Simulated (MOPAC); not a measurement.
# C3H9BO (SMILES BCCCO), step by step, part 4 of 4

MOPAC 23.2.5. Earlier steps stand in the parts before.

**7. The doublet cation: a structure relaxation at PM6 (run 6)**

File calc.mop:

```
GNORM=0.05 UHF CHARGE=1 DOUBLET CYCLES=200 PM6 THREADS=1 AUX(PRECISION=6)
job C3H9BO

B     -0.948390 1     0.700422 1     1.953184 1
C     -0.795612 1     0.153988 1     0.495062 1
C      0.640364 1    -0.168817 1     0.119474 1
C      0.775561 1    -0.719074 1    -1.304051 1
O      0.787964 1     0.335233 1    -2.279657 1
H     -0.002993 1     0.797160 1     2.656759 1
H     -2.030460 1     1.004866 1     2.323861 1
H     -1.449965 1    -0.736107 1     0.418222 1
H     -1.240998 1     0.902726 1    -0.185688 1
H      1.066956 1    -0.901200 1     0.834167 1
H      1.275981 1     0.737353 1     0.212022 1
H     -0.030983 1    -1.427027 1    -1.563175 1
H      1.756993 1    -1.203308 1    -1.469939 1
H      0.001438 1     0.903522 1    -2.178009 1
```

Launch:

```bash
$ mopac calc.mop
```

calc.out:

```text
MOPAC v23.2.5
PM6 CALCULATION RESULTS

 *  PM6        - The PM6 Hamiltonian to be used
 *  DOUBLET    - SPIN STATE DEFINED AS A DOUBLET
 *  UHF        - UNRESTRICTED HARTREE-FOCK CALCULATION
 *
 *
 *
 *                 CHARGE ON SYSTEM = +1
 *
 *
 *
 *  THREADS=1  - MULTI-THREADING NOT USED
 *  CYCLES=    - DO A MAXIMUM OF 200 STEPS
 *  GNORM      - EXIT WHEN GRADIENT NORM DROPS BELOW 0.050
 *  AUX        - OUTPUT AUXILIARY INFORMATION
GNORM=0.05 UHF CHARGE=1 DOUBLET CYCLES=200 PM6 THREADS=1 AUX(PRECISION=6)
 job C3H9BO

   ATOM   CHEMICAL          X               Y               Z
  NUMBER   SYMBOL      (ANGSTROMS)     (ANGSTROMS)     (ANGSTROMS)

     1       B         -0.94839000  *   0.70042200  *   1.95318400  *
     2       C         -0.79561200  *   0.15398800  *   0.49506200  *
     3       C          0.64036400  *  -0.16881700  *   0.11947400  *
     4       C          0.77556100  *  -0.71907400  *  -1.30405100  *
     5       O          0.78796400  *   0.33523300  *  -2.27965700  *
     6       H         -0.00299300  *   0.79716000  *   2.65675900  *
     7       H         -2.03046000  *   1.00486600  *   2.32386100  *
     8       H         -1.44996500  *  -0.73610700  *   0.41822200  *
     9       H         -1.24099800  *   0.90272600  *  -0.18568800  *
    10       H          1.06695600  *  -0.90120000  *   0.83416700  *
    11       H          1.27598100  *   0.73735300  *   0.21202200  *
    12       H         -0.03098300  *  -1.42702700  *  -1.56317500  *
    13       H          1.75699300  *  -1.20330800  *  -1.46993900  *
    14       H          0.00143800  *   0.90352200  *  -2.17800900  *

          CARTESIAN COORDINATES

    NO.       ATOM           X           Y           Z

     1         B         -0.9484      0.7004      1.9532
     2         C         -0.7956      0.1540      0.4951
     3         C          0.6404     -0.1688      0.1195
     4         C          0.7756     -0.7191     -1.3041
     5         O          0.7880      0.3352     -2.2797
     6         H         -0.0030      0.7972      2.6568
     7         H         -2.0305      1.0049      2.3239
     8         H         -1.4500     -0.7361      0.4182
     9         H         -1.2410      0.9027     -0.1857
    10         H          1.0670     -0.9012      0.8342
    11         H          1.2760      0.7374      0.2120
    12         H         -0.0310     -1.4270     -1.5632
    13         H          1.7570     -1.2033     -1.4699
    14         H          0.0014      0.9035     -2.1780

           Empirical Formula: C3 H9 O B  =    14 atoms

      MOLECULAR POINT GROUP   :   C1

 DOUBLET STATE CALCULATION

          UHF CALCULATION, NO. OF ALPHA ELECTRONS =   15
                           NO. OF BETA  ELECTRONS =   14

          Geometry optimization using EF

          DIAGONAL MATRIX USED AS START HESSIAN

 CYCLE:     1 TIME:   0.051 TIME LEFT:  2.00D  GRAD.:    82.408 HEAT:  187.4766
 CYCLE:     2 TIME:   0.012 TIME LEFT:  2.00D  GRAD.:    52.576 HEAT:  185.2434
 CYCLE:     3 TIME:   0.008 TIME LEFT:  2.00D  GRAD.:    23.340 HEAT:  184.2723
 CYCLE:     4 TIME:   0.004 TIME LEFT:  2.00D  GRAD.:    27.889 HEAT:  184.1089
 CYCLE:     5 TIME:   0.008 TIME LEFT:  2.00D  GRAD.:    31.341 HEAT:  183.9962
 CYCLE:     6 TIME:   0.004 TIME LEFT:  2.00D  GRAD.:    20.649 HEAT:  183.8027
 CYCLE:     7 TIME:   0.008 TIME LEFT:  2.00D  GRAD.:    18.728 HEAT:  183.6658
 CYCLE:     8 TIME:   0.004 TIME LEFT:  2.00D  GRAD.:    10.520 HEAT:  183.5541
 CYCLE:     9 TIME:   0.004 TIME LEFT:  2.00D  GRAD.:     6.239 HEAT:  183.5067
 CYCLE:    10 TIME:   0.008 TIME LEFT:  2.00D  GRAD.:     5.113 HEAT:  183.4842
 CYCLE:    11 TIME:   0.004 TIME LEFT:  2.00D  GRAD.:     5.293 HEAT:  183.4519
 CYCLE:    12 TIME:   0.008 TIME LEFT:  2.00D  GRAD.:    27.422 HEAT:  183.3318
 CYCLE:    13 TIME:   0.004 TIME LEFT:  2.00D  GRAD.:    30.163 HEAT:  183.0866
 CYCLE:    14 TIME:   0.008 TIME LEFT:  2.00D  GRAD.:    53.250 HEAT:  182.2578
 CYCLE:    15 TIME:   0.004 TIME LEFT:  2.00D  GRAD.:    23.606 HEAT:  181.3519
 CYCLE:    16 TIME:   0.012 TIME LEFT:  2.00D  GRAD.:    37.571 HEAT:  181.1870
 CYCLE:    17 TIME:   0.008 TIME LEFT:  2.00D  GRAD.:    14.753 HEAT:  180.3239
 CYCLE:    18 TIME:   0.004 TIME LEFT:  2.00D  GRAD.:    21.879 HEAT:  179.9707
 CYCLE:    19 TIME:   0.004 TIME LEFT:  2.00D  GRAD.:    11.079 HEAT:  179.6843
 CYCLE:    20 TIME:   0.008 TIME LEFT:  2.00D  GRAD.:     7.837 HEAT:  179.4932
 CYCLE:    21 TIME:   0.004 TIME LEFT:  2.00D  GRAD.:     9.775 HEAT:  179.2378
 CYCLE:    22 TIME:   0.008 TIME LEFT:  2.00D  GRAD.:     5.265 HEAT:  179.1816
 CYCLE:    23 TIME:   0.004 TIME LEFT:  2.00D  GRAD.:     3.466 HEAT:  179.1442
 CYCLE:    24 TIME:   0.004 TIME LEFT:  2.00D  GRAD.:     4.622 HEAT:  179.1142
 CYCLE:    25 TIME:   0.008 TIME LEFT:  2.00D  GRAD.:     2.836 HEAT:  179.0966
 CYCLE:    26 TIME:   0.004 TIME LEFT:  2.00D  GRAD.:     1.900 HEAT:  179.0805
 CYCLE:    27 TIME:   0.004 TIME LEFT:  2.00D  GRAD.:     1.436 HEAT:  179.0745
 CYCLE:    28 TIME:   0.012 TIME LEFT:  2.00D  GRAD.:     1.531 HEAT:  179.0678
 CYCLE:    29 TIME:   0.004 TIME LEFT:  2.00D  GRAD.:     1.346 HEAT:  179.0639
 CYCLE:    30 TIME:   0.004 TIME LEFT:  2.00D  GRAD.:     1.417 HEAT:  179.0570
 CYCLE:    31 TIME:   0.004 TIME LEFT:  2.00D  GRAD.:     1.205 HEAT:  179.0533
 CYCLE:    32 TIME:   0.008 TIME LEFT:  2.00D  GRAD.:     1.854 HEAT:  179.0484
 CYCLE:    33 TIME:   0.004 TIME LEFT:  2.00D  GRAD.:     1.057 HEAT:  179.0454
 CYCLE:    34 TIME:   0.004 TIME LEFT:  2.00D  GRAD.:     0.833 HEAT:  179.0420
 CYCLE:    35 TIME:   0.004 TIME LEFT:  2.00D  GRAD.:     1.200 HEAT:  179.0377
 CYCLE:    36 TIME:   0.008 TIME LEFT:  2.00D  GRAD.:     1.231 HEAT:  179.0336
 CYCLE:    37 TIME:   0.004 TIME LEFT:  2.00D  GRAD.:     1.249 HEAT:  179.0290
 CYCLE:    38 TIME:   0.004 TIME LEFT:  2.00D  GRAD.:     1.169 HEAT:  179.0244
 CYCLE:    39 TIME:   0.004 TIME LEFT:  2.00D  GRAD.:     0.885 HEAT:  179.0216
 CYCLE:    40 TIME:   0.008 TIME LEFT:  2.00D  GRAD.:     0.706 HEAT:  179.0183
 CYCLE:    41 TIME:   0.004 TIME LEFT:  2.00D  GRAD.:     0.421 HEAT:  179.0176
 CYCLE:    42 TIME:   0.004 TIME LEFT:  2.00D  GRAD.:     0.296 HEAT:  179.0172
 CYCLE:    43 TIME:   0.008 TIME LEFT:  2.00D  GRAD.:     0.277 HEAT:  179.0169
 CYCLE:    44 TIME:   0.004 TIME LEFT:  2.00D  GRAD.:     0.302 HEAT:  179.0166
 CYCLE:    45 TIME:   0.004 TIME LEFT:  2.00D  GRAD.:     0.358 HEAT:  179.0163
 CYCLE:    46 TIME:   0.008 TIME LEFT:  2.00D  GRAD.:     0.364 HEAT:  179.0160
 CYCLE:    47 TIME:   0.004 TIME LEFT:  2.00D  GRAD.:     0.637 HEAT:  179.0153
 CYCLE:    48 TIME:   0.008 TIME LEFT:  2.00D  GRAD.:     0.427 HEAT:  179.0147
 CYCLE:    49 TIME:   0.004 TIME LEFT:  2.00D  GRAD.:     0.237 HEAT:  179.0141
 CYCLE:    50 TIME:   0.004 TIME LEFT:  2.00D  GRAD.:     0.256 HEAT:  179.0138
 CYCLE:    51 TIME:   0.008 TIME LEFT:  2.00D  GRAD.:     0.398 HEAT:  179.0134
 CYCLE:    52 TIME:   0.004 TIME LEFT:  2.00D  GRAD.:     0.279 HEAT:  179.0131
 CYCLE:    53 TIME:   0.004 TIME LEFT:  2.00D  GRAD.:     0.221 HEAT:  179.0127
 CYCLE:    54 TIME:   0.008 TIME LEFT:  2.00D  GRAD.:     0.186 HEAT:  179.0126
 CYCLE:    55 TIME:   0.004 TIME LEFT:  2.00D  GRAD.:     1.346 HEAT:  179.0198
 CYCLE:    56 TIME:   0.008 TIME LEFT:  2.00D  GRAD.:     0.161 HEAT:  179.0123
 CYCLE:    57 TIME:   0.004 TIME LEFT:  2.00D  GRAD.:     0.143 HEAT:  179.0123
 CYCLE:    58 TIME:   0.004 TIME LEFT:  2.00D  GRAD.:     0.131 HEAT:  179.0123
 CYCLE:    59 TIME:   0.008 TIME LEFT:  2.00D  GRAD.:     0.118 HEAT:  179.0122
 CYCLE:    60 TIME:   0.004 TIME LEFT:  2.00D  GRAD.:     0.203 HEAT:  179.0121
 CYCLE:    61 TIME:   0.004 TIME LEFT:  2.00D  GRAD.:     0.191 HEAT:  179.0121
 CYCLE:    62 TIME:   0.004 TIME LEFT:  2.00D  GRAD.:     0.190 HEAT:  179.0118
 CYCLE:    63 TIME:   0.004 TIME LEFT:  2.00D  GRAD.:     0.271 HEAT:  179.0116
 CYCLE:    64 TIME:   0.008 TIME LEFT:  2.00D  GRAD.:     0.308 HEAT:  179.0111
 CYCLE:    65 TIME:   0.004 TIME LEFT:  2.00D  GRAD.:     0.264 HEAT:  179.0107
 CYCLE:    66 TIME:   0.008 TIME LEFT:  2.00D  GRAD.:     0.215 HEAT:  179.0105
 CYCLE:    67 TIME:   0.004 TIME LEFT:  2.00D  GRAD.:     0.242 HEAT:  179.0104
 CYCLE:    68 TIME:   0.008 TIME LEFT:  2.00D  GRAD.:     0.132 HEAT:  179.0103
 CYCLE:    69 TIME:   0.004 TIME LEFT:  2.00D  GRAD.:     0.098 HEAT:  179.0102
 CYCLE:    70 TIME:   0.004 TIME LEFT:  2.00D  GRAD.:     0.052 HEAT:  179.0102
 CYCLE:    71 TIME:   0.004 TIME LEFT:  2.00D  GRAD.:     0.040 HEAT:  179.0102

     GRADIENT =  0.04003 IS LESS THAN CUTOFF =  0.05000

 -------------------------------------------------------------------------------
 GNORM=0.05 UHF CHARGE=1 DOUBLET CYCLES=200 PM6 THREADS=1 AUX(PRECISION=6)
 job C3H9BO

     GEOMETRY OPTIMISED USING EIGENVECTOR FOLLOWING (EF).
     SCF FIELD WAS ACHIEVED

                              PM6 CALCULATION

          FINAL HEAT OF FORMATION =        179.01020 KCAL/MOL =     748.97869 KJ/MOL

          COSMO AREA              =        128.61 SQUARE ANGSTROMS
          COSMO VOLUME            =        116.32 CUBIC ANGSTROMS

          GRADIENT NORM           =          0.04003          =       0.01070 PER ATOM
          IONIZATION POTENTIAL    =         15.315026 EV
          ALPHA SOMO LUMO (EV)    =        -15.315 -4.126
          BETA  SOMO LUMO (EV)    =        -15.687 -8.170
          NO. OF ALPHA ELECTRONS  =         15
          NO. OF BETA  ELECTRONS  =         14
          MOLECULAR WEIGHT        =         71.9135         POINT GROUP:  C1

          MOLECULAR DIMENSIONS (Angstroms)

            Atom       Atom       Distance
            H    13    H     7     5.70145
            H    14    H     6     4.09415
            H     8    H    11     2.61852

          SCF CALCULATIONS        =         77

          WALL-CLOCK TIME         =      0.457 SECONDS
          COMPUTATION TIME        =      0.346 SECONDS

   ATOM   CHEMICAL          X               Y               Z
  NUMBER   SYMBOL      (ANGSTROMS)     (ANGSTROMS)     (ANGSTROMS)

     1       B         -0.91928313  *   0.66040535  *   2.00560819  *
     2       C         -0.79645129  *   0.18654605  *   0.45586451  *
     3       C          0.61286056  *  -0.08079875  *   0.20742635  *
     4       C          0.75864224  *  -0.74406487  *  -1.41096082  *
     5       O          0.82510036  *   0.35540683  *  -2.18581532  *
     6       H          0.05382138  *   0.67459249  *   2.67211620  *
     7       H         -2.02463711  *   0.94961853  *   2.31042609  *
     8       H         -1.48418002  *  -0.68249223  *   0.39326444  *
     9       H         -1.25435431  *   1.00862168  *  -0.12702877  *
    10       H          1.06927570  *  -0.91287587  *   0.78234927  *
    11       H          1.28481848  *   0.79832609  *   0.17772627  *
    12       H         -0.08289632  *  -1.43851511  *  -1.54260746  *
    13       H          1.77780181  *  -1.19487096  *  -1.35688149  *
    14       H         -0.08071709  *   0.59628726  *  -2.60596108  *

                             CARTESIAN COORDINATES

   1    B       -0.919283134     0.660405349     2.005608190
   2    C       -0.796451294     0.186546054     0.455864505
   3    C        0.612860555    -0.080798749     0.207426349
   4    C        0.758642242    -0.744064875    -1.410960821
   5    O        0.825100362     0.355406827    -2.185815318
   6    H        0.053821382     0.674592486     2.672116196
   7    H       -2.024637112     0.949618527     2.310426093
   8    H       -1.484180015    -0.682492229     0.393264436
   9    H       -1.254354310     1.008621679    -0.127028769
  10    H        1.069275698    -0.912875867     0.782349267
  11    H        1.284818484     0.798326086     0.177726267
  12    H       -0.082896323    -1.438515113    -1.542607458
  13    H        1.777801812    -1.194870956    -1.356881485
  14    H       -0.080717087     0.596287258    -2.605961080

           Empirical Formula: C3 H9 O B  =    14 atoms

      MOLECULAR POINT GROUP   :   C1

          ALPHA EIGENVALUES
 -38.30842 -33.12740 -29.78004 -26.37822 -24.77179 -22.33423 -21.33285 -20.82579
 -20.55798 -19.33846 -18.35834 -17.49320 -17.37332 -15.83136 -15.31503  -4.12607
  -4.09089  -3.68079  -2.11788  -1.21652  -0.87572  -0.45434  -0.20758  -0.04123
   0.34688   0.50739   0.75805   1.42134   2.06969

           BETA EIGENVALUES
 -36.87644 -32.85002 -29.41433 -26.16059 -24.40206 -21.72235 -20.95477 -20.59974
 -19.57688 -18.88272 -18.04453 -17.41402 -15.80454 -15.68740  -8.16982  -4.08179
  -3.53105  -3.14109  -1.99439  -1.02308  -0.72170  -0.39055  -0.04976   0.02530
   0.39148   0.54021   0.80301   1.45487   2.12314

              NET ATOMIC CHARGES AND DIPOLE CONTRIBUTIONS

  ATOM NO.   TYPE          CHARGE      No. of ELECS.   s-Pop       p-Pop
    1          B           0.267814        2.7322     1.14083     1.59135
    2          C          -0.567050        4.5671     1.11310     3.45395
    3          C          -0.068743        4.0687     1.15473     2.91402
    4          C          -0.082227        4.0822     1.16771     2.91452
    5          O          -0.162559        6.1626     1.82902     4.33354
    6          H           0.035887        0.9641     0.96411
    7          H           0.056048        0.9440     0.94395
    8          H           0.211096        0.7889     0.78890
    9          H           0.204155        0.7958     0.79584
   10          H           0.177925        0.8221     0.82207
   11          H           0.175355        0.8246     0.82464
   12          H           0.187122        0.8129     0.81288
   13          H           0.225966        0.7740     0.77403
   14          H           0.339209        0.6608     0.66079
 DIPOLE           X         Y         Z       TOTAL
 POINT-CHG.    -0.340    -1.004     0.044     1.061
 HYBRID        -0.176    -0.045    -1.166     1.180
 SUM           -0.516    -1.049    -1.122     1.620

          ATOMIC ORBITAL ELECTRON POPULATIONS

     Atom    s        px        py        pz
    1  B   1.14083   0.89577   0.10888   0.58670
    2  C   1.11310   1.02916   1.19788   1.22691
    3  C   1.15473   1.03720   1.11605   0.76076
    4  C   1.16771   1.17168   0.90141   0.84142
    5  O   1.82902   1.46266   1.41382   1.45706
    6  H   0.96411
    7  H   0.94395
    8  H   0.78890
    9  H   0.79584
   10  H   0.82207
   11  H   0.82464
   12  H   0.81288
   13  H   0.77403
   14  H   0.66079

                    (SZ)    =    0.500000
                    (S**2)  =    0.765352

          ATOMIC ORBITAL SPIN POPULATIONS

    Atom   Total    s     px     py     pz
         Atomic
    1  B  0.0529  0.002  0.005  0.006  0.041
    2  C  0.0914 -0.001 -0.001  0.012  0.081
    3  C  0.2526 -0.004  0.006  0.022  0.228
    4  C  0.1515 -0.007  0.013  0.033  0.114
    5  O  0.4330  0.013  0.050  0.101  0.270
    6  H -0.0041 -0.004
    7  H  0.0240  0.024
    8  H  0.0013  0.001
    9  H  0.0011  0.001
   10  H  0.0065  0.006
   11  H -0.0050 -0.005
   12  H  0.0033  0.003
   13  H  0.0254  0.025
   14  H -0.0339 -0.034

 *                    *
 * JOB ENDED NORMALLY *
 *                    *

 TOTAL JOB TIME:             0.46 SECONDS

 == MOPAC DONE ==
```

Run time: 0.48 s. Hardware: 1 thread of Arm Neoverse N1, shared host.

Step by step:

| step | energy from the first frame kept (eV) | largest force (eV/Å) |
| --- | --- | --- |
| 0 | 0.0000 | 2.0510 |
| 3 | -0.1460 | 0.7638 |
| 6 | -0.1653 | 0.5812 |
| 9 | -0.1731 | 0.1083 |
| 12 | -0.1904 | 0.7140 |
| 15 | -0.2727 | 1.1613 |
| 18 | -0.3379 | 0.2220 |
| 21 | -0.3597 | 0.1219 |
| 24 | -0.3634 | 0.0586 |
| 27 | -0.3646 | 0.0298 |
| 30 | -0.3653 | 0.0212 |
| 33 | -0.3658 | 0.0156 |
| 36 | -0.3663 | 0.0205 |
| 39 | -0.3668 | 0.0141 |
| 42 | -0.3669 | 0.0056 |
| 45 | -0.3669 | 0.0088 |
| 48 | -0.3670 | 0.0044 |
| 51 | -0.3670 | 0.0058 |
| 54 | -0.3667 | 0.0293 |
| 57 | -0.3671 | 0.0028 |
| 60 | -0.3671 | 0.0037 |
| 63 | -0.3671 | 0.0065 |
| 66 | -0.3671 | 0.0052 |
| 69 | -0.3671 | 0.0008 |
| 70 | -0.3671 | 0.0007 |

After the run. Bond lengths: B1–C2 1.625 Å, C2–C3 1.456 Å, C3–C4 1.755 Å, C4–O5 1.347 Å, B1–H6 1.180 Å, B1–H7 1.183 Å, C2–H8 1.110 Å, C2–H9 1.107 Å, C3–H10 1.110 Å, C3–H11 1.107 Å, C4–H12 1.099 Å, C4–H13 1.116 Å, O5–H14 1.027 Å. Some angles: B1–C2–C3 106.8°, C2–C3–C4 107.9°, C3–C4–O5 103.1°, B1–C2–H8 103.6°, B1–C2–H9 104.7°, C3–C2–H8 116.5°, C3–C2–H9 116.6°, C2–B1–H6 118.7°, C2–B1–H7 112.8°, C2–C3–H10 116.6°.

**8. Outcome**

This closing draws on all 4 parts.

| quantity | value |
| --- | --- |
| run 1, PM6: dipole moment | 2.05 D |
| run 1, PM6: HOMO energy | -10.36 eV |
| run 1, PM6: LUMO energy | -0.10 eV |
| run 1, PM6: HOMO–LUMO gap | 10.27 eV |
| run 1, PM6: heat of formation | -40.8 kcal/mol |
| run 2, PM6: lowest harmonic wavenumber | 56 cm⁻¹ |
| run 2, PM6: highest harmonic wavenumber | 2955 cm⁻¹ |
| run 2, PM6: zero-point energy | 288.2 kJ/mol |
| run 4, INDO/S(20 orbitals): dipole moment | 2.10 D |
| run 4, INDO/S(20 orbitals): HOMO energy | -11.29 eV |
| run 4, INDO/S(20 orbitals): LUMO energy | 0.28 eV |
| run 4, INDO/S(20 orbitals): HOMO–LUMO gap | 11.57 eV |
| run 4, INDO/S(20 orbitals): lowest excitation energy within this active space | 6.49 eV |
| doublet cation, run 5: total energy | -30.36943 Eh |
| doublet cation, run 5: HOMO energy (over α and β) | -14.74 eV |
| doublet cation, run 5: LUMO energy (over α and β) | -9.42 eV |
| doublet cation, run 5: heat of formation | 187.5 kcal/mol |
| doublet cation, run 5: ⟨S²⟩ | 0.766 |
| doublet cation, run 6: HOMO energy (over α and β) | -15.31 eV |
| doublet cation, run 6: LUMO energy (over α and β) | -8.17 eV |
| doublet cation, run 6: heat of formation | 179.0 kcal/mol |
| doublet cation, run 6: ⟨S²⟩ | 0.765 |
| vertical ionisation energy (to the doublet cation) | 9.899 eV |
| adiabatic ionisation energy (to the doublet cation, no zero-point term) | 9.531 eV |

The vertical ionisation energy comes to 9.90 eV (955 kJ/mol). The adiabatic ionisation energy (to the doublet cation, no zero-point term) is 9.53 eV (920 kJ/mol). The optimisation (run 1, PM6) took 88 steps and changed the energy by -0.902 eV. All 36 modes (run 2, PM6) are real, so the shape is a minimum at this level. The brightest of the 19 transitions from the ground state lies at 9.44 eV (131 nm, f = 0.059); the lowest, at 6.49 eV, has f = 0.003. The optimisation (doublet cation, run 6) took 70 steps and changed the energy by -0.367 eV.
